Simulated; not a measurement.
**SiO2, 9 atoms: dielectric response on a GPU**

Wanted: how SiO2 in a cell of 9 atoms responds to a uniform field at clamped ions; the run's time is noted too.

Computed with a development build (DFT, PBE, PAW, task dielectric, unless a step's input says otherwise).

### Step 1. The starting structure

It takes space group P3_221 (No. 154, trigonal). Conventional cell: a = 4.916 Å, b = 4.916 Å, c = 5.405 Å, α = 90.00°, β = 90.00°, γ = 120.00°. Around Si (site symmetry 2) lie 4 O at 1.60 to 1.61 Å. Around O (site symmetry 1) lie 2 Si at 1.60 to 1.61 Å.

Structure file:

```cif
data_structure
_symmetry_space_group_name_H-M 'P 1'
_symmetry_Int_Tables_number 1
_cell_length_a 4.9160
_cell_length_b 4.9160
_cell_length_c 5.4050
_cell_angle_alpha 90.000
_cell_angle_beta 90.000
_cell_angle_gamma 120.000
_cell_volume 113.12
loop_
_atom_site_label
_atom_site_type_symbol
_atom_site_fract_x
_atom_site_fract_y
_atom_site_fract_z
_atom_site_occupancy
Si1 Si 0.46970 0.00000 0.00000 1
Si2 Si 0.00000 0.46970 0.66667 1
Si3 Si 0.53030 0.53030 0.33333 1
O1 O 0.41350 0.26690 0.11910 1
O2 O 0.73310 0.14660 0.78577 1
O3 O 0.85340 0.58650 0.45243 1
O4 O 0.26690 0.41350 0.54757 1
O5 O 0.14660 0.73310 0.88090 1
O6 O 0.58650 0.85340 0.21423 1
```

### Step 2. The run

input.yaml

```yaml
crystal:
  lattice:
    - [4.916000000000, 0.000000000000, 0.000000000000]
    - [-2.458000000000, 4.257380885004, 0.000000000000]
    - [0.000000000000, 0.000000000000, 5.405000000000]
  atoms:
    - { symbol: Si, position: [0.46970000000000, 0.00000000000000, 0.00000000000000] }
    - { symbol: Si, position: [0.00000000000000, 0.46970000000000, 0.66666666666667] }
    - { symbol: Si, position: [0.53030000000000, 0.53030000000000, 0.33333333333333] }
    - { symbol: O, position: [0.41350000000000, 0.26690000000000, 0.11910000000000] }
    - { symbol: O, position: [0.73310000000000, 0.14660000000000, 0.78576666666667] }
    - { symbol: O, position: [0.85340000000000, 0.58650000000000, 0.45243333333333] }
    - { symbol: O, position: [0.26690000000000, 0.41350000000000, 0.54756666666667] }
    - { symbol: O, position: [0.14660000000000, 0.73310000000000, 0.88090000000000] }
    - { symbol: O, position: [0.58650000000000, 0.85340000000000, 0.21423333333333] }
kpoints:
  mp_grid:
    grid: [4, 4, 3]
    shift: [0, 0, 0]
hamiltonian:
  xc: pbe
  dispersion: none
  pseudopotentials:
    kind: paw
magnetization:
  spin_polarized: false
scf:
  occupations:
    method: fixed
dielectric:
  method: response
```

On the command line:

```
> dft run input.yaml --threads 11 --backend cuda --devices 0, --events-out ev
```

Output is read from the event file ev (JSON lines; wall_s counts from the launch). This is an excerpt: events on set-up of hardware, phases and memory, routine notices, empty fields, the tables of k points, levels and occupations and some bookkeeping fields are left out, and numbers are rounded. The stream was stored slimmed: long arrays are kept only as their count, sum of squares and largest size, and of events that repeat many times not all were kept.

ev, shortened:

```text
{"event":"step_started","wall_s":0.038,"data":{"kind":"dielectric"}}
{"event":"scf_started","wall_s":0.722,"data":{"index":0,"role":"production"}}
{"event":"scf_iter","wall_s":1.239,"data":{"iter":1,"output_side_evaluated":false,"harris_foulkes_ev":-5327.223997,"e_count_term_ev":0.0,"delta":0.136119,"dr2_ev":18.55653,"dr2_onsite_ev":0.905355,"dr2_onsite_gated":true,"dr2_pauli_tau_gated":false,"ethr_ev":0.1,"mixer_reset":false}}
[...]
{"event":"nscf","wall_s":2.663,"data":{"n_k":1,"n_bands":28,"n_guard_bands":3,"n_alloc":1,"k_batch":1}}
{"event":"nscf","wall_s":2.749,"data":{"n_k":1,"n_bands":28,"n_guard_bands":3,"n_alloc":1,"k_batch":1}}
{"event":"nscf","wall_s":2.842,"data":{"n_k":1,"n_bands":28,"n_guard_bands":3,"n_alloc":1,"k_batch":1}}
{"event":"nscf","wall_s":2.928,"data":{"n_k":1,"n_bands":28,"n_guard_bands":3,"n_alloc":1,"k_batch":1}}
{"event":"nscf","wall_s":3.017,"data":{"n_k":1,"n_bands":28,"n_guard_bands":3,"n_alloc":1,"k_batch":1}}
{"event":"nscf","wall_s":3.096,"data":{"n_k":1,"n_bands":28,"n_guard_bands":3,"n_alloc":1,"k_batch":1}}
{"event":"dielectric/efield","wall_s":3.822,"data":{"component":1,"n_components":3,"alpha":0}}
{"event":"dielectric/efield","wall_s":4.932,"data":{"component":2,"n_components":3,"alpha":1}}
{"event":"dielectric/efield","wall_s":5.721,"data":{"component":3,"n_components":3,"alpha":2}}
{"event":"dielectric/field_basis","wall_s":11.096,"data":{"divisions":[4,4,4],"transformed":false,"n_points":64,"converged_divisions":[8,8,6],"is_converged":true,"longest_interband_dipole_ang":0.833008,"least_direct_gap_ev":6.324806}}
{"event":"scf_started","wall_s":11.133,"data":{"index":1,"role":"production"}}
{"event":"scf_iter","wall_s":11.585,"data":{"iter":1,"output_side_evaluated":false,"harris_foulkes_ev":-5322.121183,"e_count_term_ev":0.0,"delta":0.0002705,"dr2_ev":1.956e-05,"dr2_onsite_ev":9.691e-06,"dr2_onsite_gated":true,"dr2_pauli_tau_gated":false,"ethr_ev":0.1,"mixer_reset":false}}
[...]
{"event":"dielectric/efield","wall_s":12.352,"data":{"component":1,"n_components":3,"alpha":0}}
{"event":"dielectric/efield","wall_s":12.352,"data":{"component":2,"n_components":3,"alpha":1}}
{"event":"dielectric/efield","wall_s":12.352,"data":{"component":3,"n_components":3,"alpha":2}}
[...]
{"event":"finished","wall_s":16.905,"data":{"n_iterations":10,"converged":true,"free_energy_ev":-5322.157709,"memory":{"peak_rss_gib":2.297485}}}
{"event":"device_alloc_peak","wall_s":16.927,"data":{"alloc_peak_gib":[0.942209]}}
{"event":"step_finished","wall_s":16.928,"data":{"kind":"dielectric"}}
```

Run time: 17 s. Hardware: 1 × NVIDIA GB300 with 11 threads of Arm Neoverse V2 (Grace), host not shared; peak host memory 2.3 GiB. GPU memory at its peak: 0.94 GiB.

### Step 3. Derived from the events

Residual in the first SCF:

pass, log10 dr2 and a bar:
```
        1        1.3 ##############################
        2        0.0 ###########################
        3       -0.5 ##########################
        4       -2.4 #####################
        5       -3.8 ##################
        6       -5.1 ##############
        7       -6.5 ###########
        8       -8.1 #######
        9       -9.1 #####
       10      -11.0
```

Where the time went, from the events:

| stage | seconds | share (%) |
| --- | --- | --- |
| start-up | 0.72 | 4 |
| first SCF | 1.9 | 11 |
| all after it | 14 | 84 |

ε∞, on Cartesian axes:

```
2.45 0.00 0.00
0.00 2.45 0.00
0.00 0.00 2.48
```

### Step 4. Results

```
                      quantity                                                                                value
time per pass of the first SCF                                                                               0.19 s
                   free energy                                                    -5322.1577 eV (-591.3509 eV/atom)
          electrons solved for                                                                                   48
             SCF passes in all                                                                                   14
                  ε∞, diagonal                                    2.45, 2.45, 2.48 (the program's uncertainty 0.01)
 largest Born-charge component                                                                               3.67 e
                     wall time  17 s (1 × NVIDIA GB300 with 11 threads of Arm Neoverse V2 (Grace), host not shared)
```

**Reading.** Of the time up to the last event, 84 % went to the work after the first SCF. ε∞ averages 2.5, so n is about 1.57 at long wavelengths (electrons alone).
